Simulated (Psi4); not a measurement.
# PBE/def2-SV(P) (core potential, sweep point 1) run of RbNa (SMILES [Na][Rb])

What is the vertical singlet–triplet gap of RbNa at PBE/def2-SV(P) (core potential, sweep point 1)? 

Program for the calculation: Psi4 1.11.

**1. The system as given**

RbNa has 2 atoms, charge 0, and is taken as a singlet. As SMILES, `[Na][Rb]`. The shape comes from GFN2-xTB, which is rough for such elements, and wasn't checked as a minimum.

Bond lengths: Na1–Rb2 3.278 Å.

**2. A single-point energy at PBE/def2-SV(P) (core potential, sweep point 1)**

Contents of input.inp:

```
memory 1600 MB

molecule molecule1 {
  Na     0.000000     0.000000     0.000000
  Rb     0.000000     0.000000     3.278080
  units angstrom
  symmetry c1
}

set {
  basis                def2-SV(P)
  puream               true
  scf_type             pk
  dft_radial_points    99
  dft_spherical_points 590
}

energy('pbe')
print_variables()
```

Launch:

```sh
psi4 -i input.inp -o input.out -n 1
```

input.out, shortened:

```text
[...]
    !!!  WARNING: ECP capability is in beta. Please check occupations closely.  !!!
[...]
  Running in c1 symmetry.
[...]
  Nuclear repulsion =   15.981472037390789
[...]
  Multiplicity = 1
[...]
  Nalpha       = 10
  Nbeta        = 10
[...]
    Number of basis functions: 39
[...]
   @RKS iter   1:  -186.15892223443771   -4.09344e-01   5.33291e-03 DIIS/ADIIS
[...]
   @RKS iter   7:  -186.20316425138898   -2.38090e-07   3.96446e-07 DIIS
[...]
    Orbital Energies [Eh]
    ---------------------
    Doubly Occupied:
       1A    -37.896498     2A     -2.041651     3A     -1.184152
       4A     -1.020277     5A     -1.018981     6A     -1.018981
       7A     -0.587217     8A     -0.586379     9A     -0.586379
      10A     -0.103017
[...]
  @RKS Final Energy:  -186.20316425138898
   => Energetics <=
    Nuclear Repulsion Energy =             15.9814720373907893
    One-Electron Energy =                -299.4921691549216121
    Two-Electron Energy =                 115.3197919586392715
    DFT Exchange-Correlation Energy =     -18.0122590924974340
    Empirical Dispersion Energy =           0.0000000000000000
    VV10 Nonlocal Energy =                  0.0000000000000000
    Total Energy =                       -186.2031642513889835
[...]
 Multipole Moments:
 ------------------------------------------------------------------------------------
     Multipole            Electronic (a.u.)      Nuclear  (a.u.)        Total (a.u.)
 ------------------------------------------------------------------------------------
 L = 1.  Multiply by 2.5417464519 to convert [e a0] to [Debye]
 Dipole X            :         -0.0000000            0.0000000           -0.0000000
 Dipole Y            :          0.0000000            0.0000000            0.0000000
 Dipole Z            :         42.7536254          -41.7443631            1.0092623
 Magnitude           :                                                    1.0092623
[...]
```

Run time: 3.3 s. Hardware: 1 thread of Intel Xeon Platinum 8375C at 2.90GHz (Ice Lake), shared host; peak memory 0.32 GiB.

**3. The triplet at the same level**

Contents of narb.inp:

```
memory 1.6 GB

molecule {
  0 3
  Na     0.000000     0.000000     0.000000
  Rb     0.000000     0.000000     3.278080
  symmetry c1
}

set {
  reference            uks
  puream               true
  scf_type             pk
  dft_radial_points    99
  dft_spherical_points 590
  maxiter              150
}

energy_value, wavefunction = energy('pbe/def2-SV(P)', return_wfn=True)
```

Launch:

```sh
psi4 narb.inp narb.out -n 1
```

narb.out, shortened:

```text
[...]
    !!!  WARNING: ECP capability is in beta. Please check occupations closely.  !!!
[...]
  Running in c1 symmetry.
[...]
  Nuclear repulsion =   15.981472037390789
[...]
  Multiplicity = 3
[...]
  Nalpha       = 11
  Nbeta        = 9
[...]
    Number of basis functions: 39
[...]
   @UKS iter   1:  -186.13482298447235   -3.85244e-01   4.82517e-03 ADIIS/DIIS
[...]
   @UKS iter   7:  -186.16653248038034   -1.33550e-08   1.41305e-07 DIIS
[...]
   @S^2 Observed:                2.000106469E+00
[...]
    Orbital Energies [Eh]
    ---------------------
    Alpha Occupied:
       1A    -37.935777     2A     -2.081091     3A     -1.198782
       4A     -1.059696     5A     -1.058627     6A     -1.058627
       7A     -0.604070     8A     -0.600773     9A     -0.600773
      10A     -0.136507    11A     -0.078669
    Alpha Virtual:
      12A     -0.056032    13A     -0.056032    14A     -0.032564
      15A     -0.018649    16A     -0.018649    17A     -0.007247
      18A      0.002047    19A      0.002047    20A      0.011873
      21A      0.042921    22A      0.042921    23A      0.052100
      24A      0.078516    25A      0.148231    26A      0.148231
[...]
  @UKS Final Energy:  -186.16653248038034
   => Energetics <=
    Nuclear Repulsion Energy =             15.9814720373907893
    One-Electron Energy =                -298.9326861540125719
    Two-Electron Energy =                 114.7913442977462495
    DFT Exchange-Correlation Energy =     -18.0066626615048371
    Empirical Dispersion Energy =           0.0000000000000000
    VV10 Nonlocal Energy =                  0.0000000000000000
    Total Energy =                       -186.1665324803803401
[...]
 Multipole Moments:
 ------------------------------------------------------------------------------------
     Multipole            Electronic (a.u.)      Nuclear  (a.u.)        Total (a.u.)
 ------------------------------------------------------------------------------------
 L = 1.  Multiply by 2.5417464519 to convert [e a0] to [Debye]
 Dipole X            :          0.0000000            0.0000000            0.0000000
 Dipole Y            :          0.0000000            0.0000000            0.0000000
 Dipole Z            :         41.6042436          -41.7443631           -0.1401195
 Magnitude           :                                                    0.1401195
[...]
```

Run time: 3.6 s. Hardware: 1 thread of Intel Xeon Platinum 8375C at 2.90GHz (Ice Lake), shared host; peak memory 0.32 GiB.

**4. What came out**

Level: PBE/def2-SV(P) (core potential, sweep point 1).

| quantity | value |
| --- | --- |
| singlet: total energy | -186.20316 Eh |
| singlet: dipole moment | 2.57 D |
| singlet: HOMO energy | -2.80 eV |
| singlet: LUMO energy | -1.57 eV |
| singlet: HOMO–LUMO gap | 1.24 eV |
| triplet: total energy | -186.16653 Eh |
| triplet: dipole moment | 0.36 D |
| triplet: HOMO energy (highest over α and β) | -2.14 eV |
| triplet: ⟨S²⟩ | 2.000 |
| vertical energy of the triplet above the singlet | 0.997 eV |

**Reading.** At this shape the triplet lies 1.00 eV (96.2 kJ/mol) above the singlet.
